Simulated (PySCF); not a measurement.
# C₄N₄Ni: ligand-field states, part 3 of 3

PySCF 2.14.0. Atoms count from 0.

## (8) Ligand-field states: state-averaged CASSCF (angle to the S4 axis at 80°)

What the job is given:

```
{"job": {"kind": "lf", "basis": {"metal": "x2c-TZVPall", "ligand": "x2c-SVPall"}, "nevpt": true, "reuse": true}, "charge": 0, "metal": "Ni", "open_shell": "d6"}
Ni     0.000000     0.000000     0.000000
C      1.225601     1.225601     0.305621
N      2.036865     2.036865     0.507921
C     -1.225601    -1.225601     0.305621
N     -2.036865    -2.036865     0.507921
C     -1.225601     1.225601    -0.305621
N     -2.036865     2.036865    -0.507921
C      1.225601    -1.225601    -0.305621
N      2.036865    -2.036865    -0.507921
```

Level: state-averaged CASSCF of the metal d shell, SC-NEVPT2 on the averaged canonical orbitals, state-interaction spin-orbit coupling.

The log of the run:

```text
basis functions 160, electrons 80, active (6e, 5o)
start from the orbitals of the previous structure
stage 1: DIIS on the effective Fock matrix, level shift 0.30
cycle   1  E = -1878.0767376923  dE = -1.878e+03  max|g| = 3.218e+00
cycle   2  E = -1885.8207608615  dE = -7.744e+00  max|g| = 7.689e-01
cycle   3  E = -1886.6425185883  dE = -8.218e-01  max|g| = 9.531e-01
cycle   4  E = -1886.7766710389  dE = -1.342e-01  max|g| = 1.851e-01
cycle   5  E = -1886.5082691305  dE =  2.684e-01  max|g| = 5.954e-01
cycle   6  E = -1886.1495761095  dE =  3.587e-01  max|g| = 8.976e-01
cycle   7  E = -1886.3601521679  dE = -2.106e-01  max|g| = 8.395e-01
cycle   8  E = -1886.6348724231  dE = -2.747e-01  max|g| = 7.279e-01
cycle   9  E = -1886.7913987687  dE = -1.565e-01  max|g| = 6.638e-01
cycle  10  E = -1886.8548027530  dE = -6.340e-02  max|g| = 6.312e-01
...
cycle  46  E = -1887.5296413997  dE = -1.388e-05  max|g| = 1.018e-03
cycle  47  E = -1887.5296462306  dE = -4.831e-06  max|g| = 6.031e-04
cycle  48  E = -1887.5296485035  dE = -2.273e-06  max|g| = 2.764e-04
cycle  49  E = -1887.5296497315  dE = -1.228e-06  max|g| = 2.335e-04
cycle  50  E = -1887.5296501559  dE = -4.244e-07  max|g| = 1.774e-04
cycle  51  E = -1887.5296505058  dE = -3.499e-07  max|g| = 1.164e-04
cycle  52  E = -1887.5296506832  dE = -1.774e-07  max|g| = 9.320e-05
cycle  53  E = -1887.5296507486  dE = -6.538e-08  max|g| = 3.581e-05
cycle  54  E = -1887.5296507586  dE = -1.003e-08  max|g| = 1.678e-05
cycle  55  E = -1887.5296507585  dE =  6.958e-11  max|g| = 4.325e-05
cycle  56  E = -1887.5296507601  dE = -1.519e-09  max|g| = 8.570e-06
converged average energy = -1887.5296507601

 mult deg   label        CASSCF/cm-1   NEVPT2/cm-1
   1   1   1A1                 0.0           0.0
   3   1   3A2           -119002.7       29858.1
   1   1   1B2           -110842.7       37067.9
   1   1   1B1           -113150.1       39892.0
   1   1   1A1             17377.1       55716.0
   1   1   1A1           -112120.0       64407.1
   3   2   3E            -125375.6       71041.0
   3   2   3E            -136496.8       72585.7
   1   2   1E            -117212.5       77058.8
   1   2   1E            -129159.6       80488.2
   3   1   3B1           -138102.2       85835.5
   3   2   3E             -78234.9       86855.6
   1   2   1E             -68671.1       88373.8
   1   1   1A1            -98617.3       89582.2
   5   1   5A1           -103514.0       93366.7
   1   1   1B1           -122845.8       95511.4
   1   1   1A1           -124675.2      101594.0
   3   1   3B2            -91946.3      105454.8
   3   1   3A1            -90457.3      105744.3
   5   1   5B1           -105308.5      106000.8
   1   1   1B2            -86484.7      107751.7
   3   1   3A1            -83693.9      108590.3
   3   1   3A1            -87849.3      110464.3
   3   1   3A2            -93805.6      111168.3
   3   1   3B1            -84004.1      111507.1
   3   1   3B1            -85329.4      113338.4
   1   1   1B1            -82711.6      113447.5
   5   2   5E            -108912.8      115697.3
   1   1   1B1            -78860.6      115774.3
   3   1   3B1            -90829.0      115814.8
   1   1   1A2            -84217.0      116193.4
   1   1   1A1            -71471.5      116290.6
   3   1   3A2            -80052.4      116364.4
   1   1   1A1            -78005.4      117532.7
   3   1   3B2            -84104.1      119890.6
   1   1   1A2            -74296.2      123955.8
   3   2   3E             -92604.4      124334.8
   3   2   3E             -93836.6      125564.0
   1   1   1B2            -73449.3      126636.9
   3   1   3B2            -71365.9      128692.8
   1   2   1E             -87431.0      130045.8
   3   2   3E             -84418.3      131019.5
   3   2   3E             -85923.7      131646.5
   3   2   3E             -64285.6      133316.9
   1   2   1E             -77073.0      133910.6
   1   1   1B2            -60656.5      134856.7
   3   1   3A2            -67998.5      134877.0
   1   2   1E             -74284.9      136142.2
   1   1   1A2            -63109.3      136462.5
   1   2   1E             -55469.6      137503.6
   3   2   3E             -44305.0      140130.5
   1   1   1A1            -18548.4      142852.6
   1   1   1A1            -28123.7      147741.4
   1   2   1E             -36309.5      151313.7
   3   2   3E             -15664.3      151762.6
   5   1   5B2            -61676.4      154199.1
   3   1   3B1            -37050.1      157425.1
   3   2   3E             -37632.9      157790.5
   1   2   1E             -28225.3      158730.2
   3   1   3A1            -47960.0      158770.6

spin-orbit levels / cm-1
      0.00  x1  1A1 1.00
  29842.28  x1  3A2 1.00
  29846.22  x2  3A2 1.00
  37052.25  x1  1B2 1.00
  39881.80  x1  1B1 1.00
  55706.78  x1  1A1 1.00
  64393.69  x1  1A1 1.00
  70913.98  x1  3E 1.00
  70939.46  x1  3E 1.00
  71027.79  x1  3E 1.00
  71027.95  x1  3E 1.00
  71098.40  x1  3E 0.99
  71106.79  x1  3E 0.99
  72447.21  x1  3E 0.99
  72458.88  x1  3E 0.99
  72572.32  x2  3E 1.00
  72710.95  x1  3E 0.99
  72726.77  x1  3E 1.00
  77042.84  x1  1E 1.00
  77042.94  x1  1E 1.00
  80475.48  x1  1E 1.00
  80475.64  x1  1E 1.00
  85869.93  x1  3B1 1.00
  85885.09  x2  3B1 0.99
  86759.21  x1  3E 1.00
  86764.69  x1  3E 1.00
  86827.28  x1  3E 0.99
  86827.83  x1  3E 0.99
  86903.55  x1  3E 1.00
  86910.39  x1  3E 1.00
```

It took 19 s on 1 thread of Intel Xeon Platinum 8559C, shared host; peak memory 0.38 GiB.

Warnings kept with the result: an active orbital is not mainly the metal shell.

An active orbital is only 53 % metal, under the run's own bar for a metal shell, so levels, ζ, ground spin and magnetism of this run may not be those of the metal's shell and are not read here.

## (9) Ligand-field states: state-averaged CASSCF (angle to the S4 axis at 90°)

What the job is given:

```
{"job": {"kind": "lf", "basis": {"metal": "x2c-TZVPall", "ligand": "x2c-SVPall"}, "nevpt": true, "reuse": true}, "charge": 0, "metal": "Ni", "open_shell": "d6"}
Ni     0.000000     0.000000     0.000000
C      1.244508     1.244508     0.000000
N      2.068287     2.068287     0.000000
C     -1.244508    -1.244508     0.000000
N     -2.068287    -2.068287     0.000000
C     -1.244508     1.244508     0.000000
N     -2.068287     2.068287     0.000000
C      1.244508    -1.244508     0.000000
N      2.068287    -2.068287     0.000000
```

Level: state-averaged CASSCF of the metal d shell, SC-NEVPT2 on the averaged canonical orbitals, state-interaction spin-orbit coupling.

The log of the run:

```text
basis functions 160, electrons 80, active (6e, 5o)
start from the orbitals of the previous structure
stage 1: DIIS on the effective Fock matrix, level shift 0.30
cycle   1  E = -1876.7135519705  dE = -1.877e+03  max|g| = 3.557e+00
cycle   2  E = -1885.6109621046  dE = -8.897e+00  max|g| = 8.671e-01
cycle   3  E = -1886.3048289166  dE = -6.939e-01  max|g| = 1.416e+00
cycle   4  E = -1886.7062397136  dE = -4.014e-01  max|g| = 3.180e-01
cycle   5  E = -1886.7615735435  dE = -5.533e-02  max|g| = 1.648e-01
cycle   6  E = -1886.5192831170  dE =  2.423e-01  max|g| = 5.749e-01
cycle   7  E = -1886.9589117382  dE = -4.396e-01  max|g| = 1.003e-01
cycle   8  E = -1886.7763828135  dE =  1.825e-01  max|g| = 3.623e-01
cycle   9  E = -1886.9168481515  dE = -1.405e-01  max|g| = 1.865e-01
cycle  10  E = -1885.9218699381  dE =  9.950e-01  max|g| = 1.025e+00
cycle  11  E = -1885.9340469115  dE = -1.218e-02  max|g| = 1.065e+00
cycle  12  E = -1885.6347381236  dE =  2.993e-01  max|g| = 1.167e+00
cycle  13  E = -1885.5657272132  dE =  6.901e-02  max|g| = 1.195e+00
cycle  14  E = -1885.6014986694  dE = -3.577e-02  max|g| = 1.192e+00
cycle  15  E = -1885.8614541892  dE = -2.600e-01  max|g| = 1.144e+00
stage 2: quasi-Newton rotations from the point of smallest gradient
cycle  17  E = -1887.0853940130  dE = -1.265e-01  max|g| = 2.451e-01
cycle  18  E = -1887.2208907063  dE = -1.355e-01  max|g| = 3.692e-01
cycle  20  E = -1887.3419540710  dE = -1.211e-01  max|g| = 2.766e-01
cycle  21  E = -1887.4211912311  dE = -7.924e-02  max|g| = 9.296e-02
cycle  23  E = -1887.4559296009  dE = -3.474e-02  max|g| = 5.577e-02
cycle  24  E = -1887.4591833187  dE = -3.254e-03  max|g| = 1.657e-01
cycle  25  E = -1887.4797085285  dE = -2.053e-02  max|g| = 9.216e-02
cycle  27  E = -1887.4855045947  dE = -5.796e-03  max|g| = 8.347e-02
cycle  29  E = -1887.4889861262  dE = -3.482e-03  max|g| = 3.533e-02
cycle  30  E = -1887.4900358127  dE = -1.050e-03  max|g| = 2.913e-02
cycle  31  E = -1887.4908423963  dE = -8.066e-04  max|g| = 5.674e-03
cycle  32  E = -1887.4909518325  dE = -1.094e-04  max|g| = 3.004e-03
cycle  33  E = -1887.4910497301  dE = -9.790e-05  max|g| = 1.723e-03
cycle  34  E = -1887.4910549542  dE = -5.224e-06  max|g| = 5.629e-04
cycle  35  E = -1887.4910558042  dE = -8.500e-07  max|g| = 2.034e-04
cycle  36  E = -1887.4910559266  dE = -1.224e-07  max|g| = 1.333e-04
cycle  37  E = -1887.4910559725  dE = -4.584e-08  max|g| = 3.056e-05
cycle  38  E = -1887.4910559783  dE = -5.830e-09  max|g| = 1.313e-05
cycle  39  E = -1887.4910559793  dE = -1.008e-09  max|g| = 5.923e-06
converged average energy = -1887.4910559793

 mult deg   label        CASSCF/cm-1   NEVPT2/cm-1
   3   1   3A2g                0.0           0.0
   1   1   1B1g            12847.0        3573.2
   1   1   1B2g             5681.5        8694.6
   1   1   1A1g            21623.9       42573.7
   3   2   3Eg            -21929.6       48136.0
   3   2   3Eg            -10242.3       48926.7
   1   2   1Eg             -2582.7       55526.2
   1   1   1A1g             8114.6       55541.8
   1   2   1Eg            -14937.2       55728.8
   3   1   3B2g           -23741.4       58698.5
   1   1   1B2g            -7305.2       70864.2
   1   1   1A1g            -9893.3       75070.6
   5   1   5A1g            20145.4       76816.5
   3   2   3Eg             61595.7       83255.5
   3   1   3A1g            31043.6       85927.9
   3   1   3B1g            30578.6       87376.1
   1   2   1Eg             67367.9       88422.6
   5   1   5B2g            17902.9       88732.3
   3   1   3B2g            41679.5       88841.9
   3   2   3Eg             50701.4       89199.4
   1   2   1Eg             56941.3       90840.1
   1   1   1B1g            35735.8       91598.0
   3   1   3A1g            35032.5       92001.9
   1   1   1B2g            46263.0       92386.4
   3   1   3A2g            27952.1       94563.0
   1   1   1A1g            42349.7       97094.5
   3   1   3B2g            30222.3       98405.3
   3   1   3A1g            39434.0       98794.3
   5   2   5Eg             12183.0       99109.6
   3   1   3A2g            45735.7      100945.0
   1   1   1A2g            38260.3      101294.9
   3   1   3B2g            35181.7      101904.6
   1   1   1B2g            36444.6      102854.4
   1   1   1A1g            52018.4      102931.4
   3   1   3B1g            41184.6      102977.9
   3   1   3B1g            53214.0      103206.8
   3   2   3Eg             25419.3      104711.7
   1   1   1A2g            51082.1      106989.4
   1   1   1B1g            52401.8      107592.8
   3   2   3Eg             27053.1      107729.2
   1   1   1B1g            64074.9      109068.3
   1   2   1Eg             33010.9      112129.9
   1   1   1A1g           120842.0      114074.0
   3   2   3Eg             37107.1      116959.3
   3   2   3Eg             35649.1      117038.0
   1   2   1Eg             41699.1      118031.4
   3   1   3A2g            56198.5      118444.6
   1   1   1A2g            61215.7      118622.7
   1   2   1Eg             44195.2      118951.6
   1   1   1G             123578.7      122053.1
   1   1   1G             123568.0      122093.6
   1   1   1A1g           135106.4      126789.8
   3   2   3Eg             88947.6      130996.9
   1   2   1Eg             95921.4      142082.5
   3   1   3F             113806.5      146452.9
   3   1   3F             113796.1      146474.4
   5   1   5B1g            65018.3      147266.4
   1   2   1Eg            102671.8      148446.3
   3   2   3Eg             94740.8      149244.7
   3   1   3A1g            78168.7      149508.8

spin-orbit levels / cm-1
      0.00  x1  3A2g 1.00
      5.41  x2  3A2g 1.00
   3576.05  x1  1B1g 1.00
   8700.53  x1  1B2g 1.00
  42449.67  x1  1A1g 0.98
  47943.27  x1  3Eg 0.98
  47952.12  x1  3Eg 0.98
  48131.73  x1  3Eg 1.00
  48132.28  x1  3Eg 1.00
  48280.21  x1  3Eg 0.88 3Eg 0.12
  48280.47  x1  3Eg 0.92 3Eg 0.08
  48844.47  x1  3Eg 0.92 3Eg 0.08
  48919.61  x1  3Eg 1.00
  48922.40  x1  3Eg 1.00
  48963.47  x1  3Eg 0.87 3Eg 0.11
  49064.60  x1  3Eg 0.98
  49074.95  x1  3Eg 0.98
  55484.53  x1  1Eg 0.96
  55485.79  x1  1Eg 0.96
  55563.22  x1  1A1g 1.00
  55726.08  x1  1Eg 0.97
  55726.62  x1  1Eg 0.97
  58763.43  x1  3B2g 0.99
  58819.09  x1  3B2g 0.97
  58819.11  x1  3B2g 0.97
  70902.53  x1  1B2g 1.00
  75099.82  x1  1A1g 1.00
  76805.96  x1  5A1g 1.00
  76806.06  x1  5A1g 1.00
  76811.57  x1  5A1g 1.00
```

Wall time 15 s (1 thread of Intel Xeon Platinum 8559C, shared host); peak memory 0.38 GiB.

Warnings kept with the result: an active orbital is not mainly the metal shell.

An active orbital is only 54 % metal, under the run's own bar for a metal shell, so levels, ζ, ground spin and magnetism of this run may not be those of the metal's shell and are not read here.

## (10) Results

What follows sums up all 3 parts.

| quantity | value |
| --- | --- |
| ligand-field states | no level gives a usable value |

In words: Steps 2, 3, 4, 5, 6, 7, 8, 9 are set aside: its active space failed the test for the metal's shell.
